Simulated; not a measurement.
# YMoPd: a short molecular-dynamics run

What does YMoPd do over 20 steps of 0.5 fs under a Nosé-Hoover thermostat at 100 K? The cell is a slab of 6 atoms, taken as it stands, without a relaxation.

All numbers below are computed with an electronic-structure code (DFT PBE, plane waves, PAW, scalar-relativistic, no spin polarisation).

**1. The system as given**

The cell holds 6 atoms (Mo2Pd2Y2): a = 6.722 Å, b = 4.198 Å, c = 11.689 Å, α = 90.00°, β = 90.00°, γ = 91.16°.

As a file:

```
CELL_PARAMETERS angstrom
6.72161 0.00000 0.00000
-0.08480 -4.19725 0.00000
0.00000 0.00000 11.68926
ATOMIC_POSITIONS crystal
Mo 0.46459 0.69820 0.05486
Mo 0.98333 0.76876 0.25872
Y 0.26276 0.24391 0.16865
Y 0.77959 0.22604 0.14481
Pd 0.05398 0.71905 0.06020
Pd 0.54234 0.72339 0.28817
```

**2. The run**

Contents of input.yaml:

```yaml
crystal:
  lattice:
    - [6.721605, 0.0, 0.0]
    - [-0.0848, -4.197251, 0.0]
    - [0.0, 0.0, 11.689256]
  atoms:
    - { symbol: Mo, position: [0.464592, 0.698197, 0.054856] }
    - { symbol: Mo, position: [0.983333, 0.768758, 0.258718] }
    - { symbol: "Y", position: [0.262755, 0.243913, 0.168647] }
    - { symbol: "Y", position: [0.779594, 0.226042, 0.144813] }
    - { symbol: Pd, position: [0.053975, 0.719048, 0.060203] }
    - { symbol: Pd, position: [0.542343, 0.723391, 0.288174] }
kpoints:
  mp_grid: { grid: [2, 4, 2] }
magnetization:
  spin_polarized: false
scf:
  occupations: { method: gaussian, width: 0.1 }
hamiltonian:
  pseudopotentials: { kind: paw }
  xc: pbe
basis:
  ecutwfc: 420
md:
  timestep: 0.5
  n_steps: 20
  ensemble: nvt_nose_hoover
  temperature: 100.0
  initial_velocities: maxwell_boltzmann
  seed: 970729
```

Run with:

```bash
$ dft run input.yaml --threads 2 --pin off --max-ram 2560MiB --backend cpu --events-out ev --progress --plain --runs-dir out
```

The program printed (excerpt; [...] marks lines left out):

```text
Warning: md: disabling space-group detection — thermal motion breaks the input geometry's symmetry, so no spatial operation reduces the k-mesh or symmetrises the density; time reversal is kept, so that k and −k are solved as one point where they differ and the mesh holds both, and exact [...]
Warning: RAYON_NUM_THREADS=2 ignored (pool sized by the plan → 2); use --threads N
[...]
Pseudopotentials: kind: paw
Pseudopotential: Mo, paw, valence charge 14, recommended cutoff 420 eV (normal), Mo.paw
Pseudopotential: Y, paw, valence charge 11, recommended cutoff 420 eV (normal), Y.paw
Pseudopotential: Pd, paw, valence charge 18, recommended cutoff 420 eV (normal), Pd.paw
Functional definition: PBE
[...]
Crystal: 6 atoms, lattice volume = 329.780 Å³
Basis set: ecut = 420 eV, 6431 PW (Γ), exchange–correlation on 90×60×160 points (8 copies of the dense FFT grid, shifted against one another)
Bands: 52, of which v1, the nominal top of the filled ones, is band 43 counted from 1 (42 counted from 0)
Symmetry: 1 space group operations
k-points: 12 of 16 (time reversal used)
[...]
SCF iter   1: F=—  HF=-31547.355099 eV  |F-HF|=—  |Δ(HF+E_count)|=         —  Δρ=6.54e-3  dr2=1.25e-1  ethr=1.77e-3  ⟨swp⟩=7.8  Hψ=2534  notcnv=0
[...]
md step     0: t =     0.00 fs  T =   100.0 K  F+E_penalty+E_count = -31547.34514049 eV  E_kin = 0.064630 eV  conserved = -31547.28051049 eV  (11 SCF iters)
[...]
md step     4: t =     2.00 fs  T =   112.9 K  F+E_penalty+E_count = -31547.35348147 eV  E_kin = 0.072969 eV  conserved = -31547.28051122 eV  (6 SCF iters)
[...]
md step     5: t =     2.50 fs  T =   117.4 K  F+E_penalty+E_count = -31547.35640408 eV  E_kin = 0.075890 eV  conserved = -31547.28051148 eV  (2 SCF iters)
[...]
SCF iter   3: F=-31547.359653 eV  HF=-31547.359653 eV  |F-HF|=4.02e-9  |Δ(HF+E_count)|=   1.00e-8  Δρ=1.05e-6  dr2=4.81e-9  ethr=6.98e-12  ⟨swp⟩=3.1  Hψ=2349  notcnv=0
[...]
```

**3. More of the same log**

The log, continued (excerpt; [...] marks lines left out):

```text
md step     6: t =     3.00 fs  T =   122.4 K  F+E_penalty+E_count = -31547.35965332 eV  E_kin = 0.079138 eV  conserved = -31547.28051180 eV  (3 SCF iters)
[...]
md step     9: t =     4.50 fs  T =   140.5 K  F+E_penalty+E_count = -31547.37130728 eV  E_kin = 0.090777 eV  conserved = -31547.28051295 eV  (2 SCF iters)
[...]
md step    12: t =     6.00 fs  T =   162.7 K  F+E_penalty+E_count = -31547.38568709 eV  E_kin = 0.105123 eV  conserved = -31547.28051429 eV  (3 SCF iters)
[...]
md step    15: t =     7.50 fs  T =   188.7 K  F+E_penalty+E_count = -31547.40258976 eV  E_kin = 0.121953 eV  conserved = -31547.28051591 eV  (2 SCF iters)
[...]
md step    18: t =     9.00 fs  T =   218.2 K  F+E_penalty+E_count = -31547.42177873 eV  E_kin = 0.141006 eV  conserved = -31547.28051771 eV  (3 SCF iters)
[...]
md step    19: t =     9.50 fs  T =   228.7 K  F+E_penalty+E_count = -31547.42863805 eV  E_kin = 0.147799 eV  conserved = -31547.28051835 eV  (2 SCF iters)
[...]
md step    20: t =    10.00 fs  T =   239.5 K  F+E_penalty+E_count = -31547.43571173 eV  E_kin = 0.154794 eV  conserved = -31547.28051898 eV  (7 SCF iters)
SCF converged after 7 iterations
Free energy (F): -31547.435712 eV
[...]
E sigma→0 (E₀):  -31547.413223 eV
Entropy (-TS):   -0.044977 eV (-7.496 meV/atom)
Fermi energy:    3.193067 eV
[...]
--- Forces (eV/Å), atoms counted from 1 ---
  atom   1  Mo     0.52631618    -0.38441706     0.70480587
  atom   2  Mo    -0.25994003     0.36167840     1.15111792
  atom   3  Y      0.69793489     0.46800703     1.28274770
  atom   4  Y     -1.52815318     0.01886651    -0.30535469
  atom   5  Pd     0.25855783    -0.19735555    -1.54921784
  atom   6  Pd     0.30529016    -0.26678146    -1.28415954
[...]
--- MD trajectory: 20 steps, t = 0.0 → 10.0 fs ---
  final state: T = 239.5 K   F+E_penalty+E_count = -31547.43571173 eV   E_kin = 0.154794 eV
  conserved energy: peak-to-peak 8.491e-6 eV (1.415e-6 eV/atom) over 10.0 fs
```

Run time: 85 s. Hardware: 2 threads of an Arm CPU, shared host; peak memory 0.68 GiB.

**4. The trajectory**

The trajectory, every 2 steps (energies from step 0); msd is the mean square displacement from the start, the centre of mass held:

```tsv
time (fs)	T (K)	potential energy change (meV/atom)	conserved energy change (meV/atom)	msd Y (Å²)	msd Mo (Å²)	msd Pd (Å²)
0.0	100	0.0	0.00	0.000	0.000	0.000
1.0	105	-0.6	0.00	0.000	0.000	0.000
2.0	113	-1.4	0.00	0.000	0.000	0.000
3.0	122	-2.4	0.00	0.000	0.000	0.000
4.0	134	-3.7	0.00	0.000	0.000	0.000
5.0	147	-5.1	0.00	0.000	0.000	0.000
6.0	163	-6.8	0.00	0.000	0.000	0.000
7.0	180	-8.6	0.00	0.000	0.000	0.000
8.0	198	-10.6	0.00	0.000	0.000	0.000
9.0	218	-12.8	0.00	0.001	0.000	0.000
10.0	240	-15.1	0.00	0.001	0.000	0.000
```

time (fs), T (K) and a bar:
```
      0.0        100 
      0.5        102 #
      1.0        105 #
      1.5        109 ##
      2.0        113 ###
      2.5        117 ####
      3.0        122 #####
      3.5        128 ######
      4.0        134 #######
      4.5        140 #########
      5.0        147 ##########
      5.5        155 ############
      6.0        163 #############
      6.5        171 ###############
      7.0        180 #################
      7.5        189 ###################
      8.0        198 #####################
      8.5        208 #######################
      9.0        218 #########################
      9.5        229 ############################
     10.0        240 ##############################
```

**5. Positions and forces**

Positions (Å) and forces (eV/Å):

```xyz
6
Lattice="6.722 0.000 0.000 -0.085 -4.197 0.000 0.000 0.000 11.689" Properties=species:S:1:pos:R:3:forces:R:3 pbc="T T T" time_fs=1.0 T=105 dE=-0.0035
Mo    3.062   -2.930    0.642    0.509   -0.368    0.757
Mo    6.544   -3.227    3.025   -0.225    0.418    1.392
Y     1.746   -1.023    1.972    0.899    0.488    1.313
Y     5.221   -0.951    1.691   -1.737   -0.123   -0.361
Pd    0.302   -3.017    0.704    0.258   -0.162   -1.789
Pd    3.585   -3.036    3.369    0.297   -0.253   -1.312
6
Lattice="6.722 0.000 0.000 -0.085 -4.197 0.000 0.000 0.000 11.689" Properties=species:S:1:pos:R:3:forces:R:3 pbc="T T T" time_fs=2.5 T=117 dE=-0.0113
Mo    3.060   -2.930    0.642    0.514   -0.371    0.751
Mo    6.544   -3.227    3.025   -0.231    0.409    1.371
Y     1.748   -1.022    1.974    0.878    0.487    1.313
Y     5.220   -0.954    1.687   -1.719   -0.099   -0.352
Pd    0.302   -3.017    0.703    0.260   -0.169   -1.771
Pd    3.586   -3.035    3.369    0.298   -0.256   -1.312
6
Lattice="6.722 0.000 0.000 -0.085 -4.197 0.000 0.000 0.000 11.689" Properties=species:S:1:pos:R:3:forces:R:3 pbc="T T T" time_fs=4.0 T=134 dE=-0.0220
Mo    3.058   -2.930    0.643    0.519   -0.375    0.744
Mo    6.544   -3.226    3.027   -0.238    0.399    1.342
Y     1.750   -1.021    1.976    0.851    0.485    1.310
Y     5.219   -0.957    1.684   -1.693   -0.076   -0.343
Pd    0.302   -3.016    0.703    0.261   -0.176   -1.743
Pd    3.588   -3.035    3.369    0.300   -0.258   -1.311
6
Lattice="6.722 0.000 0.000 -0.085 -4.197 0.000 0.000 0.000 11.689" Properties=species:S:1:pos:R:3:forces:R:3 pbc="T T T" time_fs=5.0 T=147 dE=-0.0307
Mo    3.057   -2.931    0.644    0.521   -0.376    0.738
Mo    6.544   -3.226    3.028   -0.242    0.393    1.319
Y     1.751   -1.020    1.978    0.831    0.484    1.308
Y     5.218   -0.959    1.682   -1.673   -0.060   -0.337
Pd    0.302   -3.015    0.702    0.262   -0.180   -1.719
Pd    3.589   -3.034    3.369    0.301   -0.260   -1.309
6
Lattice="6.722 0.000 0.000 -0.085 -4.197 0.000 0.000 0.000 11.689" Properties=species:S:1:pos:R:3:forces:R:3 pbc="T T T" time_fs=6.0 T=163 dE=-0.0405
Mo    3.056   -2.931    0.644    0.523   -0.378    0.732
Mo    6.543   -3.226    3.029   -0.246    0.386    1.291
Y     1.752   -1.019    1.979    0.809    0.481    1.304
Y     5.217   -0.961    1.680   -1.649   -0.044   -0.330
Pd    0.302   -3.015    0.701    0.262   -0.184   -1.692
Pd    3.590   -3.034    3.369    0.302   -0.261   -1.306
6
Lattice="6.722 0.000 0.000 -0.085 -4.197 0.000 0.000 0.000 11.689" Properties=species:S:1:pos:R:3:forces:R:3 pbc="T T T" time_fs=7.5 T=189 dE=-0.0575
Mo    3.055   -2.931    0.645    0.525   -0.381    0.723
Mo    6.543   -3.226    3.030   -0.251    0.377    1.244
Y     1.754   -1.018    1.982    0.771    0.477    1.298
Y     5.215   -0.964    1.676   -1.609   -0.020   -0.321
Pd    0.302   -3.014    0.700    0.261   -0.189   -1.645
Pd    3.591   -3.034    3.368    0.303   -0.263   -1.299
6
Lattice="6.722 0.000 0.000 -0.085 -4.197 0.000 0.000 0.000 11.689" Properties=species:S:1:pos:R:3:forces:R:3 pbc="T T T" time_fs=9.0 T=218 dE=-0.0766
Mo    3.053   -2.931    0.647    0.526   -0.383    0.712
Mo    6.543   -3.225    3.033   -0.257    0.368    1.190
Y     1.757   -1.016    1.985    0.729    0.472    1.289
Y     5.212   -0.967    1.673   -1.562    0.003   -0.312
Pd    0.302   -3.013    0.698    0.260   -0.194   -1.590
Pd    3.593   -3.033    3.367    0.304   -0.266   -1.291
6
Lattice="6.722 0.000 0.000 -0.085 -4.197 0.000 0.000 0.000 11.689" Properties=species:S:1:pos:R:3:forces:R:3 pbc="T T T" time_fs=10.0 T=240 dE=-0.0906
Mo    3.052   -2.932    0.648    0.526   -0.384    0.705
Mo    6.542   -3.225    3.034   -0.260    0.362    1.151
Y     1.758   -1.015    1.987    0.698    0.468    1.283
Y     5.210   -0.969    1.670   -1.528    0.019   -0.305
Pd    0.302   -3.013    0.696    0.259   -0.197   -1.549
Pd    3.594   -3.033    3.366    0.305   -0.267   -1.284
```

**6. Summary of results**

| quantity | value |
| --- | --- |
| length | 20 steps of 0.5 fs |
| temperature, first and last step | 100 and 240 K |
| temperature, second half | mean 191 K, from 147 to 240 K |
| potential energy, second half | -10 meV/atom from the start |
| largest change of the conserved energy | 0.00 meV/atom |
| mean square displacement, second half | Y 0.000, Mo 0.000, Pd 0.000 Å² |

What this shows: Against a set 100 K the second half averages 191 K, going from 147 to 240 K over that half; the potential energy of that half lies 10 meV/atom under the start, and the run is not yet in equilibrium. The conserved energy strays from its start by at most 0.00 meV/atom, under 0.1 % of the mean kinetic energy, which is good for a step of 0.5 fs. Averages from a run of 10 fs with 6 atoms are rough.
